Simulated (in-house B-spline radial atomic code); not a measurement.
# Og⁶⁵⁺: ionisation energy by several methods

Aim: the ionisation energy of Og⁶⁵⁺ by several methods, each as the difference of two self-consistent energies (Og⁶⁵⁺ and the next ion, [Kr] 4d10 4f6).

The numbers are computed with in-house B-spline radial atomic code version 1 (non-relativistic, several functionals, spin-polarised, exact exchange averaged over the configuration; spherical all-electron atom at the radial basis limit), except any that are marked as measured or tabulated.

### 1 Starting point

| Quantity | Value |
| --- | --- |
| element | oganesson (Z = 118) |
| charge | +65 |
| electrons | 53 |
| configuration | [Kr] 4d10 4f7 |
| nucleus | point |

The outer shells:

[Kr] 4d10 4f7
```
[Kr] core
4d [↑↓][↑↓][↑↓][↑↓][↑↓]
4f [↑ ][↑ ][↑ ][↑ ][↑ ][↑ ][↑ ]
```

Where spins are not typed, each open shell is filled with up spins first.

The configuration is taken from the isoelectronic series, and need not be the lowest at this charge.

### 2 LC-ωPBE

Input settings:

```ini
Z = 118
electrons = 53.0
configuration = [Kr] 4d10 4f7
hamiltonian = nr
method = lc_wpbe
spin_polarised = True
exact_exchange = averaged over the configuration
```

The run is started by

```
python run_scf.py task.json out
```

task.json lists these runs, among others, and the program works through them in turn.

The program writes no log. Results of the run, from its result record (rounded, main fields):

```text
{
  "status": "converged",
  "scf [iteration, energy, orbital gradient]": [
    [1, -42875.7844837, 17.7],
    [2, -43148.0987235, 2.51],
    [3, -43160.3968346, 0.979],
    [4, -43162.3047097, 0.378],
    [5, -43162.6268484, 0.0866],
    [6, -43162.6444978, 0.000229],
    [7, -43162.6444979, 8.64e-06],
    [8, -43162.6444979, 1.95e-07]
  ],
  "energy [hartree]": {"total": -43162.6444979, "kinetic": 43159.1647893, "nuclear": -94869.9015931, "coulomb": 9053.50711025, "exact_exchange": -11.9455628129, "xc": -493.469241613},
  "orbitals [hartree, bohr; first row names the columns]": [
    ["name", "occ", "eps", "<r>", "<r^2>", "<1/r>", "r_max", "density_at_nucleus", "spin_orbit_zeta"],
    ["1s up", 1.0, -6314.9386, 0.012793, 0.00021854, 117.44, 0.0085017, 518180.0, "-"],
    ["1s down", 1.0, -6314.9396, 0.012793, 0.00021854, 117.44, 0.0085017, 518180.0, "-"],
    ["2s up", 1.0, -1254.2981, 0.053051, 0.0032931, 28.146, 0.045691, 59465.0, "-"],
    ["2s down", 1.0, -1254.2356, 0.053045, 0.0032924, 28.149, 0.04569, 59475.0, "-"],
    ["2p up", 3.0, -1226.4152, 0.044614, 0.0024029, 28.202, 0.035261, "-", 188.6],
    ["2p down", 3.0, -1226.38, 0.04461, 0.0024024, 28.204, 0.03526, "-", 188.62],
    ["3s up", 1.0, -431.32033, 0.12869, 0.018827, 11.425, 0.12122, 14647.0, "-"],
    ["3s down", 1.0, -430.4538, 0.12859, 0.018801, 11.438, 0.12111, 14685.0, "-"],
    ["3p up", 3.0, -417.29584, 0.12128, 0.016962, 11.398, 0.113, "-", 45.613],
    ["3p down", 3.0, -416.51894, 0.12116, 0.016931, 11.412, 0.11289, "-", 45.744],
    ["3d up", 5.0, -391.28725, 0.10413, 0.012545, 11.356, 0.087202, "-", 7.9407],
    ["3d down", 5.0, -390.74683, 0.10399, 0.012511, 11.37, 0.087114, "-", 7.9649],
    ["4s up", 1.0, -200.20405, 0.25301, 0.071815, 5.7043, 0.24973, 4832.1, "-"],
    ["4s down", 1.0, -199.60596, 0.25341, 0.072025, 5.6898, 0.24993, 4803.7, "-"],
    ["4p up", 3.0, -193.30489, 0.24839, 0.069696, 5.6549, 0.24438, "-", 14.818],
    ["4p down", 3.0, -192.68439, 0.24884, 0.069929, 5.6389, 0.2446, "-", 14.717],
    ["4d up", 5.0, -180.65234, 0.23652, 0.063871, 5.5612, 0.22899, "-", 2.4899],
    ["4d down", 5.0, -179.95025, 0.23709, 0.064155, 5.5429, 0.2293, "-", 2.4692],
    ["4f up", 7.0, -163.8656, 0.21183, 0.050692, 5.4118, 0.18288, "-", 0.64502]
  ],
  "sum_r [bohr^k]": {"-1": 803.9822, "1": 8.273477, "2": 1.843709},
  "density_at_nucleus [bohr^-3]": 1194265.0,
  "spin_density_at_nucleus [bohr^-3]": -19.802,
  "mass_velocity [hartree]": -16955.75,
  "darwin [hartree]": 11787.81,
  "ionisation_energy [hartree]": 165.589584
}
```

It took 0.71 s on 1 thread, shared host.

The run also solves the next ion with the same method; the record keeps the difference, ionisation_energy.

### 3 B97-1

Changes to the settings of step 2:

```diff
@@ -4,3 +4,3 @@
 hamiltonian = nr
-method = lc_wpbe
+method = b97_1
 spin_polarised = True
```

From the record:

```text
{
  "status": "converged",
  "scf [iteration, energy, orbital gradient]": [
    [1, -42876.9008752, 17.7],
    [2, -43150.2362831, 2.46],
    [3, -43161.8809903, 0.967],
    [4, -43163.7148298, 0.376],
    [5, -43164.0319389, 0.0843],
    [6, -43164.0481536, 0.000291],
    [7, -43164.0481538, 1.03e-05],
    [8, -43164.0481538, 1.8e-07]
  ],
  "energy [hartree]": {"total": -43164.0481537, "kinetic": 43159.8250971, "nuclear": -94871.057315, "coulomb": 9054.02372481, "exact_exchange": -106.073602542, "xc": -400.766058108},
  "orbitals [hartree, bohr; first row names the columns]": [
    ["name", "occ", "eps", "<r>"],
    ["1s up", 1.0, -6321.3617, 0.012794],
    ["1s down", 1.0, -6321.3627, 0.012794],
    ["2s up", 1.0, -1257.1362, 0.05305],
    ["2s down", 1.0, -1257.0423, 0.053043],
    ["2p up", 3.0, -1229.0159, 0.044618],
    ["2p down", 3.0, -1228.9577, 0.044613],
    ["3s up", 1.0, -432.69418, 0.12868],
    ["3s down", 1.0, -431.71273, 0.12856],
    ["3p up", 3.0, -418.55163, 0.12129],
    ["3p down", 3.0, -417.62475, 0.12115],
    ["3d up", 5.0, -392.39004, 0.10415],
    ["3d down", 5.0, -391.63408, 0.10397],
    ["4s up", 1.0, -200.77464, 0.25291],
    ["4s down", 1.0, -200.08695, 0.25336],
    ["4p up", 3.0, -193.80678, 0.24831],
    ["4p down", 3.0, -193.07125, 0.24883],
    ["4d up", 5.0, -181.05719, 0.23645],
    ["4d down", 5.0, -180.14824, 0.23713],
    ["4f up", 7.0, -164.14942, 0.2118]
  ],
  "sum_r [bohr^k]": {"-1": 803.992, "1": 8.272716, "2": 1.843252},
  "ionisation_energy [hartree]": 165.664321
}
```

Wall time 0.62 s (1 thread, shared host).

### 4 r2SCAN0

Changes to the settings of step 3:

```diff
@@ -4,3 +4,3 @@
 hamiltonian = nr
-method = b97_1
+method = r2scan0
 spin_polarised = True
```

From the record:

```text
{
  "status": "converged",
  "scf [iteration, energy, orbital gradient]": [
    [1, -43164.7138412, 0.267],
    [2, -43164.7250646, 0.0039],
    [3, -43164.7250701, 0.00186],
    [4, -43164.7250712, 0.000898],
    [5, -43164.7250714, 5.39e-05],
    [6, -43164.7250714, 7.38e-06],
    [7, -43164.7250714, 1.23e-07]
  ],
  "energy [hartree]": {"total": -43164.7250715, "kinetic": 43161.3380392, "nuclear": -94872.0190068, "coulomb": 9053.49112722, "exact_exchange": -126.284907996, "xc": -381.250323034},
  "orbitals [hartree, bohr; first row names the columns]": [
    ["name", "occ", "eps", "<r>"],
    ["1s up", 1.0, -6326.4664, 0.012794],
    ["1s down", 1.0, -6326.4678, 0.012794],
    ["2s up", 1.0, -1259.5202, 0.053048],
    ["2s down", 1.0, -1259.4438, 0.05304],
    ["2p up", 3.0, -1231.068, 0.044624],
    ["2p down", 3.0, -1231.0174, 0.044619],
    ["3s up", 1.0, -433.93166, 0.12865],
    ["3s down", 1.0, -432.64195, 0.12849],
    ["3p up", 3.0, -419.64174, 0.12129],
    ["3p down", 3.0, -418.43873, 0.1211],
    ["3d up", 5.0, -393.22181, 0.10419],
    ["3d down", 5.0, -392.27408, 0.10395],
    ["4s up", 1.0, -201.44635, 0.25265],
    ["4s down", 1.0, -200.63539, 0.25324],
    ["4p up", 3.0, -194.37382, 0.24815],
    ["4p down", 3.0, -193.48796, 0.24882],
    ["4d up", 5.0, -181.44879, 0.23644],
    ["4d down", 5.0, -180.3221, 0.23732],
    ["4f up", 7.0, -164.3791, 0.21186]
  ],
  "sum_r [bohr^k]": {"-1": 804.0002, "1": 8.273062, "2": 1.843215},
  "ionisation_energy [hartree]": 165.794886
}
```

Wall time 0.53 s (1 thread, shared host).

Meta-GGA runs start from a PBE run whose iterations are not counted.

### 5 Results

| method | rung | total energy (hartree) | ΔSCF (eV) | −ε highest (eV) |
| --- | --- | --- | --- | --- |
| B97-1 | global hybrid | -43164.0482 | 4507.96 | 4466.73 (4f up) |
| r2SCAN0 | global hybrid | -43164.7251 | 4511.51 | 4472.98 (4f up) |
| LC-ωPBE | range-separated hybrid | -43162.6445 | 4505.92 | 4459.01 (4f up) |

What this shows: For the ionisation energy the methods span 5.59 eV, from LC-ωPBE (4505.92 eV) to r2SCAN0 (4511.51 eV), which is 0.12 % of the mean. No tabulated value is at hand. Relativistic terms that a run leaves out are large in so heavy an atom.


| method | CPU time |
| --- | --- |
| r2SCAN0 | 0.53 s |
| B97-1 | 0.62 s |
| LC-ωPBE | 0.71 s |
